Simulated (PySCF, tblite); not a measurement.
**C5H9GeNO2: geometry, infrared bands and NMR shifts**

Aim: predict the infrared bands and NMR shifts of C5H9GeNO2 (`CC(=O)C1=[N][GeH2][O]CC1`).

The runs use tblite 0.8.0 and PySCF 2.14.0, with density-fitted response routines of our own; the level of theory stands in each step. All values are computed, except where a source is named. Atoms count from 0, in the outputs and in this text.

### Step 1. The molecule as given

18 atoms, charge 0, multiplicity 1; geometry from: force field or distance geometry start.

Bonds of the start (Å): C0–C1 1.50, C1–O2 1.27, C1–C3 1.47, C3–N4 1.28, N4–Ge5 1.87, Ge5–O6 1.76, O6–C7 1.39, C7–C8 1.48, C8–C3 1.47, C0–H9 1.09, C0–H10 1.11, C0–H11 1.13, Ge5–H12 1.57, Ge5–H13 1.54, C7–H14 1.12, C7–H15 1.14, C8–H16 1.13, C8–H17 1.13.

### Step 2. Geometry optimisation with GFN2-xTB

What the job is given:

```
{"job": {"kind": "relax", "xc": "GFN2-xTB", "basis": "xTB"}, "charge": 0, "multiplicity": 1}
C      2.861300     0.401200    -0.018600
C      1.743600    -0.524800     0.357200
O      2.050000    -1.654700     0.843700
C      0.353000    -0.087500     0.166300
N      0.161400     1.080400    -0.313800
Ge    -1.610000     1.625500    -0.564600
O     -2.636700     0.230100    -0.282000
C     -1.957800    -0.980000    -0.239700
C     -0.709300    -1.026200     0.558600
H      3.840300    -0.066300     0.005200
H      2.587400     0.906700    -0.972600
H      2.806500     1.237700     0.741700
H     -1.933700     2.689600     0.549600
H     -1.830400     2.316300    -1.921600
H     -1.844000    -1.404700    -1.266900
H     -2.692100    -1.693700     0.262000
H     -0.912000    -0.979300     1.664200
H     -0.286200    -2.063900     0.419700
```

Started as:

```bash
OMP_NUM_THREADS=1 python probes_run.py task.json out
```

This one command runs all jobs of the session in turn.

Log:

```text
step      E/eV     max force
  0    -768.68946    4.484
  1    -768.99792    4.239
  2    -769.12594    0.930
  3    -769.15964    0.424
  4    -769.18513    0.375
  5    -769.19598    0.386
  6    -769.20813    0.223
  7    -769.21385    0.176
  8    -769.21778    0.151
  9    -769.22113    0.131
 10    -769.22355    0.092
 11    -769.22554    0.106
 12    -769.22713    0.108
 13    -769.22854    0.105
 14    -769.22998    0.120
 15    -769.23162    0.111
 16    -769.23346    0.096
 17    -769.23535    0.101
 18    -769.23712    0.098
 19    -769.23870    0.099
 20    -769.23996    0.082
 21    -769.24085    0.065
 22    -769.24154    0.060
 23    -769.24225    0.061
 24    -769.24309    0.087
 25    -769.24399    0.092
 26    -769.24482    0.070
 27    -769.24555    0.063
 28    -769.24627    0.064
 29    -769.24703    0.066
 30    -769.24775    0.062
 31    -769.24829    0.044
 32    -769.24865    0.038
 33    -769.24889    0.037
 34    -769.24906    0.039
 35    -769.24918    0.033
 36    -769.24927    0.025
 37    -769.24935    0.022
 38    -769.24945    0.024
 39    -769.24956    0.022
 40    -769.24967    0.025
 41    -769.24979    0.024
 42    -769.24991    0.026
 43    -769.25006    0.030
 44    -769.25023    0.032
 45    -769.25042    0.032
 46    -769.25058    0.029
 47    -769.25071    0.028
 48    -769.25086    0.025
 49    -769.25104    0.035
 50    -769.25123    0.039
 51    -769.25142    0.039
 52    -769.25160    0.028
 53    -769.25176    0.032
 54    -769.25190    0.032
 55    -769.25199    0.019
 56    -769.25206    0.020
 57    -769.25213    0.018
 58    -769.25219    0.017
 59    -769.25225    0.016
 60    -769.25229    0.017
 61    -769.25234    0.022
 62    -769.25239    0.022
 63    -769.25247    0.019
 64    -769.25256    0.021
 65    -769.25268    0.028
 66    -769.25285    0.034
 67    -769.25304    0.032
 68    -769.25319    0.031
 69    -769.25330    0.032
 70    -769.25342    0.031
 71    -769.25354    0.030
 72    -769.25363    0.018
 73    -769.25369    0.018
 74    -769.25373    0.019
 75    -769.25378    0.022
 76    -769.25384    0.016
 77    -769.25388    0.015
 78    -769.25392    0.015
 79    -769.25395    0.016
 80    -769.25397    0.011
 81    -769.25399    0.010
 82    -769.25401    0.011
 83    -769.25403    0.019
 84    -769.25406    0.022
 85    -769.25409    0.019
 86    -769.25412    0.019
 87    -769.25414    0.015
 88    -769.25418    0.021
 89    -769.25421    0.021
 90    -769.25424    0.018
 91    -769.25426    0.021
 92    -769.25429    0.019
 93    -769.25434    0.027
 94    -769.25442    0.029
 95    -769.25449    0.018
 96    -769.25454    0.013
 97    -769.25457    0.015
 98    -769.25460    0.022
 99    -769.25464    0.020
100    -769.25466    0.012
101    -769.25468    0.011
102    -769.25470    0.014
103    -769.25473    0.019
104    -769.25477    0.018
105    -769.25482    0.019
106    -769.25488    0.020
107    -769.25494    0.021
108    -769.25501    0.028
109    -769.25511    0.031
110    -769.25526    0.045
111    -769.25546    0.051
112    -769.25558    0.060
113    -769.25578    0.040
114    -769.25590    0.026
115    -769.25615    0.041
116    -769.25630    0.042
117    -769.25652    0.038
118    -769.25664    0.028
119    -769.25671    0.026
120    -769.25677    0.036
121    -769.25683    0.016
122    -769.25686    0.012
123    -769.25689    0.008
```

Hardware: 1 thread of Arm Neoverse N1, shared host.

Step by step: (not every step is listed)

```
step  energy from step 0 (eV)  largest force (eV/Å)
   0                   0.0000                4.4841
   1                  -0.3085                4.2392
   2                  -0.4365                0.9299
   3                  -0.4702                0.4236
   4                  -0.4957                0.3746
   5                  -0.5065                0.3855
   6                  -0.5187                0.2225
   7                  -0.5244                0.1762
   8                  -0.5283                0.1506
  19                  -0.5492                0.0995
  30                  -0.5583                0.0624
  41                  -0.5603                0.0240
  52                  -0.5621                0.0284
  63                  -0.5630                0.0186
  74                  -0.5643                0.0190
  85                  -0.5646                0.0193
  96                  -0.5651                0.0134
 107                  -0.5655                0.0206
 118                  -0.5672                0.0282
 119                  -0.5672                0.0258
 120                  -0.5673                0.0356
 121                  -0.5674                0.0158
 122                  -0.5674                0.0119
 123                  -0.5674                0.0081
```

Distances of close pairs at the start and the end, largest changes first:

```
   bond  before (Å)  after (Å)  change (Å)
Ge5–H12       1.574      1.494      -0.080
  C1–O2       1.268      1.207      -0.061
  C1–C3       1.470      1.518      +0.047
  C7–C8       1.483      1.530      +0.047
 C7–H15       1.140      1.095      -0.045
 C0–H11       1.132      1.089      -0.043
 C8–H17       1.129      1.091      -0.038
Ge5–H13       1.539      1.502      -0.037
```

The final coordinates are the input of the step that follows.

### Step 3. Harmonic vibrations with GFN2-xTB

What the job is given:

```
{"job": {"kind": "ir", "xc": "GFN2-xTB", "basis": "xTB"}, "charge": 0, "multiplicity": 1}
C      2.817237     0.454650     0.068366
C      1.769030    -0.606978     0.177362
O      2.002702    -1.784856     0.300823
C      0.339275    -0.100527     0.129758
N      0.125166     1.037910    -0.379662
Ge    -1.590464     1.666844    -0.580549
O     -2.592852     0.250977    -0.210272
C     -1.970543    -1.016425    -0.183632
C     -0.698988    -1.044681     0.666451
H      3.792699     0.009733    -0.107693
H      2.547873     1.146893    -0.724664
H      2.837921     1.018925     0.999615
H     -1.971258     2.704487     0.425123
H     -1.746312     2.111532    -2.006575
H     -1.727475    -1.345887    -1.201050
H     -2.709123    -1.708130     0.234359
H     -0.950018    -0.734534     1.684748
H     -0.283630    -2.053615     0.695836
```

Log:

```text
mode    cm-1     km/mol
  1      34.5      1.65
  2      51.9     10.92
  3     108.5      0.16
  4     127.2      6.19
  5     168.1      4.69
  6     216.9      1.72
  7     280.5     25.31
  8     290.9      3.56
  9     336.6      1.57
 10     424.6      6.28
 11     470.2     22.33
 12     497.2     86.60
 13     511.5    113.16
 14     541.0     16.06
 15     568.1      3.73
 16     609.7     20.68
 17     647.6     85.68
 18     675.6    112.21
 19     760.5     17.23
 20     791.5    234.70
 21     901.8      6.55
 22     958.4     29.83
 23     972.4     32.38
 24     994.0      7.41
 25    1025.2     20.90
 26    1051.8     35.90
 27    1079.2     74.03
 28    1152.6     16.83
 29    1184.7    108.10
 30    1231.0      8.82
 31    1301.1     23.85
 32    1332.7      9.72
 33    1358.1     49.57
 34    1423.4     14.81
 35    1425.3     16.33
 36    1438.4     16.30
 37    1483.5      0.98
 38    1669.0     88.86
 39    1753.7    307.14
 40    1961.1    233.64
 41    2024.6    395.13
 42    2897.6     47.42
 43    2934.6     51.11
 44    2953.1     17.11
 45    2988.4      6.62
 46    3017.3      3.07
 47    3046.3      1.44
 48    3061.2     10.16
```

The strongest bands and the atoms that carry them (share of the mass-weighted mode):

```
cm⁻¹  km/mol                        atoms
 512   113.2  H12 35 %, H13 22 %, N4 19 %
 676   112.2            N4 48 %, H13 13 %
 792   234.7           H12 49 %, H13 47 %
1185   108.1    C1 44 %, C3 15 %, H9 11 %
1669    88.9             C3 59 %, N4 38 %
1754   307.1             C1 61 %, O2 37 %
1961   233.6                     H13 89 %
2025   395.1                     H12 89 %
```

### Step 4. NMR shieldings: PBE0/pcSseg-1

Same as in step 3 but for these lines:

```diff
@@ -1,2 +1,2 @@
-{"job": {"kind": "ir", "xc": "GFN2-xTB", "basis": "xTB"}, "charge": 0, "multiplicity": 1}
+{"job": {"kind": "nmr", "xc": "PBE0", "basis": "pcSseg-1"}, "charge": 0, "multiplicity": 1}
 C      2.817237     0.454650     0.068366
```

Level: GIAO PBE0/pcSseg-1 NMR shielding, non-relativistic, gas phase.

Log:

```text
coarse grid: 71048 points
cycle   1  E = -2476.9178748157  dE =  7.826e-01  |g| = 1.353e+00  |ddm| = 4.067e+00
cycle   2  E = -2476.3127662546  dE =  6.051e-01  |g| = 2.226e+00  |ddm| = 3.015e+00
cycle   3  E = -2477.1434521688  dE = -8.307e-01  |g| = 3.932e-01  |ddm| = 2.418e+00
cycle   4  E = -2477.1693354410  dE = -2.588e-02  |g| = 1.300e-01  |ddm| = 3.994e-01
cycle   5  E = -2477.1714591993  dE = -2.124e-03  |g| = 5.799e-02  |ddm| = 1.361e-01
cycle   6  E = -2477.1721181400  dE = -6.589e-04  |g| = 1.037e-02  |ddm| = 5.594e-02
cycle   7  E = -2477.1721354853  dE = -1.735e-05  |g| = 5.083e-03  |ddm| = 1.258e-02
cycle   8  E = -2477.1721403806  dE = -4.895e-06  |g| = 1.021e-03  |ddm| = 4.381e-03
final grid: 150840 points
cycle   9  E = -2477.1721749591  dE =  3.630e-07  |g| = 1.820e-03  |ddm| = 3.329e-03
cycle  10  E = -2477.1721732050  dE =  1.754e-06  |g| = 3.484e-03  |ddm| = 4.103e-03
cycle  11  E = -2477.1721755788  dE = -2.374e-06  |g| = 2.954e-04  |ddm| = 2.857e-03
cycle  12  E = -2477.1721755959  dE = -1.714e-08  |g| = 4.562e-05  |ddm| = 2.611e-04
cycle  13  E = -2477.1721755963  dE = -3.565e-10  |g| = 1.078e-05  |ddm| = 4.465e-05
converged SCF energy = -2477.1721755963

GIAO shielding tensors (ppm)
atom      isotropic    diamagn.    paramagn.     s11        s22        s33       span
  0 C      161.720     251.326     -89.606    139.485    158.945    186.729     47.244
  1 C      -18.486     249.641    -268.127   -115.665    -30.035     90.241    205.906
  2 O     -320.202     400.357    -720.559   -877.999   -435.535    352.927   1230.926
  3 C       -4.332     259.304    -263.636   -113.592    -12.350    112.946    226.538
  4 N     -124.301     334.923    -459.224   -481.984   -138.596    247.677    729.660
  5 Ge    1378.986    2757.113   -1378.127   1262.601   1404.248   1470.110    207.509
  6 O      321.092     402.672     -81.580    252.690    337.017    373.569    120.878
  7 C      120.195     244.772    -124.578     94.836    106.359    159.389     64.553
  8 C      154.912     252.418     -97.506    135.798    153.609    175.328     39.530
  9 H       29.909      27.371       2.538     26.432     28.200     35.096      8.665
 10 H       27.653      30.200      -2.547     22.052     29.166     31.741      9.689
 11 H       29.804      29.110       0.693     26.627     28.705     34.079      7.451
 12 H       26.358      29.046      -2.689     19.616     21.542     37.915     18.300
 13 H       26.200      28.841      -2.641     19.708     21.088     37.804     18.096
 14 H       27.779      30.997      -3.218     22.603     27.308     33.425     10.822
 15 H       27.305      28.509      -1.204     21.280     27.027     33.607     12.327
 16 H       30.103      31.617      -1.514     27.125     27.913     35.271      8.146
 17 H       27.976      32.586      -4.610     23.022     26.554     34.352     11.330
```

It took 1.9 min on 1 thread of Arm Neoverse N1, shared host; peak memory 1.1 GiB.

The references, computed at this level on geometries of the same kind, shield at (ppm): 1H TMS 31.72, 13C TMS 186.9, 15N NH3 267.7, 17O H2O 336.1, 73Ge GeMe4 1331. Their shielding less the atom's gives the shift. The references are single molecules in the gas phase, so shifts against H2O, NH3, PH3, H3PO4 or CFCl3 are not on the usual liquid scales and can be off by tens of ppm. Atoms listed in one row are averaged.

```
       atoms                                                   environment  σ (ppm)  δ (ppm)
          C1                                        ketone carbonyl carbon    -18.5    205.4
          C3                                                    C=N carbon     -4.3    191.3
          C7                                           sp3 CH2 bonded to O    120.2     66.7
          C8                                             sp3 CH2 in a ring    154.9     32.0
          C0                                 methyl carbon α to a carbonyl    161.7     25.2
    H12, H13  hydrogen on a germanium bonded to N, O, in a 6-membered ring    26.28     5.44
    H14, H15                            hydrogen on an sp3 CH2 bonded to O    27.54     4.18
    H16, H17                              hydrogen on an sp3 CH2 in a ring    29.04     2.68
H9, H10, H11                   hydrogen on a methyl carbon α to a carbonyl    29.12     2.60
          O2                                                 ketone oxygen   -320.2    656.3
          O6                  oxygen bonded to C, Ge, in a 6-membered ring    321.1     15.0
          N4                                                imine nitrogen   -124.3    392.0
         Ge5           germanium bonded to N, O, 2 H, in a 6-membered ring     1379      -48
```

The run also stored atomic charges by several schemes (e):

```
atoms  Mulliken    IAO  Hirshfeld  ESP fit
   C0     -0.22  -0.48      -0.13    -0.44
   C1      0.21   0.37       0.17     0.47
   O2     -0.35  -0.40      -0.22    -0.46
   C3      0.02   0.14       0.09     0.43
   N4     -0.66  -0.52      -0.24    -0.63
  Ge5      0.86   0.97       0.46     0.72
   O6     -0.72  -0.63      -0.26    -0.55
   C7      0.11  -0.04       0.00     0.26
   C8     -0.17  -0.33      -0.09    -0.26
```

Mayer bond orders: C0–C1 1.03, C1–O2 2.00, C1–C3 0.87, C3–N4 1.86, N4–Ge5 0.87, Ge5–O6 0.82, O6–C7 0.91, C7–C8 1.04, C8–C3 0.98.

Ring of atoms C3, N4, Ge5, O6, C7, C8: NICS(0) 0.2, NICS(1) -1.3, NICS(1)zz 3.6 ppm (means of both faces).

Orbitals, density, ELF and potential are computed afterwards from the orbital file.

Frontier orbitals at PBE0/pcSseg-1, with the share of their density that lies nearest to each atom:

```
orbital  energy (eV)                                   lies on
   HOMO        -6.79                  N4 34 %; O2 21 %; O6 7 %
   LUMO        -2.06  N4 24 %; C1, C3 about 21 % each; O2 19 %
```

ELF in a plane through or near 11 of the atoms.

Ten even steps from ' ' (0.00) to '@' (1.00):
```
                                                        
                                                        
                                                        
                                                        
              ..::====::  --@@%%..    ====..            
            ::**%%%%%%**  ##@@@@--  ##@@@@@@..          
            --##%%++%%##  **@@@@--::@@@@@@@@--          
              --**####--  ::**++%%****@@@@##            
      ..**##::  ----::******%%++%%++::==..              
      ++@@@@@@**%%%%--@@====**::..--%%####**::          
      **@@@@@@::--%%========**..  ::**::%%%%--          
      ..**##**--==**  ..##--****--::##%%%%**::          
            --%%@@@@  **@@++##**::**..::::..            
            ..##@@##  ++%%%%**::==##::..                
              ::==..  --**++......::::--..              
                                ::====::..              
                                  ....                  
                                                        
                                                        
                                                        
```
The map spans 12.7 Å across and 10.3 Å up, centred on the molecule. Atoms in the plane (x, y in Å): C0 (-2.8, -0.4), C1 (-1.8, 0.6), O2 (-2.0, 1.8), C3 (-0.3, 0.1), N4 (-0.1, -1.1), Ge5 (1.6, -1.7), O6 (2.6, -0.3), C7 (2.0, 0.9), H9 (-3.8, -0.1), H15 (2.7, 1.7), H17 (0.3, 2.2).

log10 of the density (e/Å³) in the same plane.

Ten even steps from '0' (-4.0) to '9' (1.7):
```
0000000000000000000000000000
0000000000000000000000000000
0000000000000000000000000000
0000000122222222211110000000
0000002345443444333332100000
0000013567655566545554210000
0000124578765576656765310000
0001234577765667777765310000
0012445567976676778764310000
0023566677777866567775420000
0023567887667765567876420000
0023456776557876667775420000
0012345666557877797654310000
0001234555456666897543200000
0000123343344555676543100000
0000001121223334555432100000
0000000000001123344332100000
0000000000000012222211000000
0000000000000001111100000000
0000000000000000000000000000
```
The map spans 12.7 Å across and 10.3 Å up, centred on the molecule. Atoms in the plane (x, y in Å): C0 (-2.8, -0.4), C1 (-1.8, 0.6), O2 (-2.0, 1.8), C3 (-0.3, 0.1), N4 (-0.1, -1.1), Ge5 (1.6, -1.7), O6 (2.6, -0.3), C7 (2.0, 0.9), H9 (-3.8, -0.1), H15 (2.7, 1.7), H17 (0.3, 2.2).

On the surface of density 0.002 e/bohr³ the electrostatic potential runs from -1.44 V near O2 to 1.44 V near H12.

### Step 5. Results

```
                                                              quantity                               value
                             strongest single infrared mode (GFN2-xTB)               2025 cm⁻¹, 395 km/mol
                                          zero-point energy (GFN2-xTB)                       81.1 kcal/mol
                                13C shifts against TMS (PBE0/pcSseg-1)  205.4, 191.3, 66.7, 32.0, 25.2 ppm
1H shifts against TMS (PBE0/pcSseg-1, means over atoms taken as alike)          5.44, 4.18, 2.68, 2.60 ppm
                                17O shifts against H2O (PBE0/pcSseg-1)                     656.3, 15.0 ppm
                                15N shifts against NH3 (PBE0/pcSseg-1)                           392.0 ppm
                             73Ge shifts against GeMe4 (PBE0/pcSseg-1)                             -48 ppm
                                 surface potential, least and greatest                  -1.44 V and 1.44 V
```

Over 123 steps the energy fell by 0.567 eV; of the close pairs, Ge5–H12 changed most, 1.574 to 1.494 Å. No mode is imaginary among the 48: a minimum at this level. The strongest single mode, at 2025 cm⁻¹, moves mainly H12. GFN2-xTB is a fitted tight-binding method: band positions and strengths are rough. Its intensities can rank the bands wrongly. C1 (ketone carbonyl carbon) lies farthest downfield among carbon, at 205.4 ppm; low-lying n→π* states of the double bond to the heteroatom give a large paramagnetic term (-268 ppm). At PBE0/pcSseg-1: The largest span, 1231 ppm, is at O2, where the paramagnetic term is -721 ppm. At PBE0/pcSseg-1, counted by nearest atom on the grid, the HOMO lies on N4 34 %; O2 21 %, the LUMO on N4 24 %; C1, C3 about 21 % each. Spin-orbit coupling is left out, which matters for shieldings and couplings at and beside the heavy atoms.
